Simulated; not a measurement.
# SbBr: from a guess to a relaxed structure, part 2 of 2

The task: take a trial cell of SbBr to zero force and stress.

DFT PBE, scalar-relativistic, plane waves, PAW. The steps go on from the part before.

## Step 4: Relaxation on the finer mesh

The end of the coarse run is made exact in the group found at a tolerance of 0.06 Å and reduced to its primitive cell.

File input.yaml:

```yaml
crystal:
  lattice:
    - [3.5704510583, 0.0, 0.0]
    - [-1.7852255291, 3.0921013195, 0.0]
    - [0.0, 0.0, 5.5700242038]
  atoms:
    - { symbol: Sb, position: [0.0, 0.0, 0.0] }
    - { symbol: Br, position: [0.0, 0.0, 0.5] }
basis:
  ecutwfc: 420
kpoints:
  mp_grid: { grid: [18, 18, 10] }
hamiltonian:
  xc: pbe
scf:
  occupations: { method: gaussian, width: 0.1 }
output:
  forces: true
  stress: true
  eigenvalues: true
relax:
  adjacent_minimum: "off"
  f_tol: 0.01
  max_steps: 80
  cell: { stress_tol: 0.05 }
```

The run is started by

```sh
$ dft run input.yaml --threads 1 --pin off --max-ram 2560MiB --backend cpu --events-out ev --progress --plain --runs-dir out
```

What it wrote, shortened:

```text
Warning: RAYON_NUM_THREADS=1 ignored (pool sized by the plan → 1); use --threads N
[...]
Pseudopotentials: kind: paw
Pseudopotential: Sb, paw, valence charge 15, recommended cutoff 420 eV (normal), Sb.paw
Pseudopotential: Br, paw, valence charge 7, recommended cutoff 420 eV (normal), Br.paw
Functional definition: PBE
[...]
Crystal: 2 atoms, lattice volume = 61.494 Å³
Basis set: ecut = 420 eV, 1153 PW (Γ), exchange–correlation on 48×48×80 points (8 copies of the dense FFT grid, shifted against one another)
Bands: 15, of which v1, the nominal top of the filled ones, is band 11 counted from 1 (10 counted from 0)
Symmetry: 24 space group operations
Space group: P6/mmm (ITA 191), of the structure as read, at distance tolerance 3.9e-5 Å
k-points: 222 of 3240
[...]
SCF iter   1: F=—  HF=-9267.866094 eV  |F-HF|=—  |Δ(HF+E_count)|=         —  Δρ=1.61e-3  dr2=5.47e-3  ethr=1.77e-3  ⟨swp⟩=6.7  Hψ=19981  notcnv=0
[...]
       -0.013986       0.000000      -0.000000
        0.000000      -0.013986      -0.000000
       -0.000000      -0.000000      -0.000395
  P = ⅓ Tr σ = -0.0095 GPa (-0.095 kbar)
--- Band table (eV; the first three rows and the last of 222) ---
  k-point 0: bands = ["-22.7585", "-22.6969", "-22.6969", "-22.6316", "-22.6316", "-8.6842", "-3.1917", "0.6608", "5.8371", "5.8371", "10.4737", "10.7694", "10.7694", "12.7082", "15.8999"]
[...]
--- Relaxed structure (3 steps of the walk, 3 accepted, 1 SCFs on fresh bases) ---
  F+E_penalty+E_count = -9267.86618893 eV   max|allowed force component| = 3.287e-32 eV/Å   (the final SCF, on the basis selected at the relaxed cell)
  cell:  # Å, volume = 60.3056 Å³
    - [3.5427219456368455, -2.864338663060616e-11, -6.239317126666179e-30]
    - [-1.7713609727936168, 3.068087203480463, 6.684381210532446e-19]
    - [1.8118754809575835e-33, 1.204105599495629e-18, 5.548208841489527]
  atoms:
    - { symbol: Sb, position: [3.9905355790097423e-38, 2.0275219201190295e-38, 0.0] }
    - { symbol: Br, position: [-1.2037062152420224e-35, 0.0, 0.49999999999999994] }
```

Run time: 2 min. Hardware: 1 thread of AMD EPYC, shared host; peak memory 0.54 GiB.

Relaxation path:

| step | energy from step 1 (eV/cell) | largest force component (eV/Å) | pressure (GPa) | volume (Å³) |
| --- | --- | --- | --- | --- |
| 1 | 0.0000 | 0.0000 | -0.70 | 61.49 |
| 2 | -0.0023 | 0.0000 | 0.31 | 59.76 |
| 3 | -0.0027 | 0.0000 | -0.01 | 60.31 |
| 4 | -0.0026 | 0.0000 | -0.01 | 60.31 |

Step 1 is the start. Step 4 repeats the geometry before it on a plane-wave basis chosen anew for that cell, so its energy need not be comparable with the rows above.

|  | before | after | change |
| --- | --- | --- | --- |
| a (Å) | 3.570 | 3.543 | -0.8 % |
| b (Å) | 3.570 | 3.543 | -0.8 % |
| c (Å) | 5.570 | 5.548 | -0.4 % |
| volume (Å³/atom) | 30.75 | 30.15 | -1.9 % |
| shortest distance (Å) | 2.785 | 2.774 | -0.4 % |
| space group (0.01 Å) | P6/mmm | P6/mmm | same |

The run keeps the 24 symmetry operations of the start, so it could not have lowered the symmetry.

## Step 5: Variant: occupations.method tetrahedron, mixing.algorithm msr1, mixing.beta 0.3, mixing.ndim 4, width left out

File input.yaml:

```yaml
crystal:
  lattice:
    - [3.5427219456, 0.0, 0.0]
    - [-1.7713609728, 3.0680872035, 0.0]
    - [0.0, 0.0, 5.5482088415]
  atoms:
    - { symbol: Sb, position: [0.0, 0.0, 0.0] }
    - { symbol: Br, position: [0.0, 0.0, 0.5] }
basis:
  ecutwfc: 420
kpoints:
  mp_grid: { grid: [18, 18, 10] }
hamiltonian:
  xc: pbe
scf:
  occupations: { method: tetrahedron }
  mixing: { algorithm: msr1, beta: 0.3, ndim: 4 }
output:
  forces: true
  eigenvalues: true
  stress: true
```

The run is started by

```sh
$ dft run input.yaml --threads 1 --pin off --max-ram 2560MiB --backend cpu --events-out ev --progress --plain --runs-dir out
```

What it wrote, shortened:

```text
Warning: output.forces, output.stress, relax.cell or npt_langevin: where a Kohn–Sham band that disperses or a degenerate level is filled in part under the method tetrahedron, the forces or the stress that this run publishes need not agree with its energy (scf.occupations.method in the [...]
Warning: RAYON_NUM_THREADS=1 ignored (pool sized by the plan → 1); use --threads N
[...]
[... 4 set-up lines as earlier in the session ...]
[...]
Crystal: 2 atoms, lattice volume = 60.306 Å³
Basis set: ecut = 420 eV, 1153 PW (Γ), exchange–correlation on 48×48×80 points (8 copies of the dense FFT grid, shifted against one another)
Bands: 15, of which v1, the nominal top of the filled ones, is band 11 counted from 1 (10 counted from 0)
[... 2 set-up lines as earlier in the session ...]
k-points: 222 of 3240
[...]
SCF iter   7: F=-9267.867524 eV  HF=-9267.867524 eV  |F-HF|=4.21e-8  |Δ(HF+E_count)|=   5.03e-6  Δρ=8.24e-6  dr2=4.48e-8  ethr=4.55e-10  ⟨swp⟩=4.3  Hψ=16179  notcnv=0
[...]
SCF converged after 7 iterations
Stability not checked: this state was not tested for a lower state beside it, because cold or Methfessel-Paxton smearing, or corrected tetrahedra, fill the levels in a way that the test cannot read (fill_not_monotonic; see scf.lower_state_search)
Free energy (F): -9267.867524 eV
[...]
E sigma→0 (E₀):  -9267.867524 eV
Fermi energy:    6.754072 eV
[...]
--- Forces (eV/Å), atoms counted from 1 ---
  atom   1  Sb     0.00000000    -0.00000000     0.00000000
  atom   2  Br    -0.00000000     0.00000000     0.00000000
[...]
--- Stress (GPa, compression-positive) ---
        0.009997       0.000000       0.000000
       -0.000000       0.009997      -0.000000
        0.000000      -0.000000      -0.112904
  P = ⅓ Tr σ = -0.0310 GPa (-0.310 kbar)
--- Band table (eV; the first three rows and the last of 222) ---
  k-point 0: bands = ["-22.7600", "-22.6976", "-22.6976", "-22.6296", "-22.6296", "-8.6858", "-3.1903", "0.6585", "5.8358", "5.8358", "10.4730", "10.7714", "10.7714", "12.7075", "15.9001"]
[...]
```

Wall time 36 s (1 thread of AMD EPYC, shared host); peak memory 0.48 GiB.

```tsv
run	ending	energy change	pressure (GPa)	gap (eV)	force (eV/Å)	cycles	time
step 4	converged	0	0.0	0.00	0.00	-	2 min
variant	converged	-1.7 meV/atom (σ→0)	0.0	0.00	0.00	7	36 s
```

Changing the smearing and mixing moves the energy by -1.7 meV/atom (σ→0 values). Mixing only sets the path, so the shift comes from the other change.

## Step 6: Summary of results

The summary covers parts 1 to 2. Changes of volume or cell count from the first structure of part 1.

| quantity | value |
| --- | --- |
| symmetry at the end (tolerance 0.05 Å) | space group P6/mmm (No. 191) |
| conventional cell | a = 3.543 Å, b = 3.543 Å, c = 5.548 Å, α = 90.00°, β = 90.00°, γ = 120.00° |
| volume | 30.15 Å³/atom |
| energy over the elements | -0.10 eV/atom |
| gap on the mesh | none (metal) |

The space group P6/mmm (No. 191) is kept, and the volume per atom shrinks by 18.0 % from the first guess. A negative formation energy is needed for stability but isn't enough; other structures and compounds were not set against it here. No finished test with a distortion of lower symmetry is shown, so the end may be a saddle point. The runs treat Sb without spin-orbit coupling.
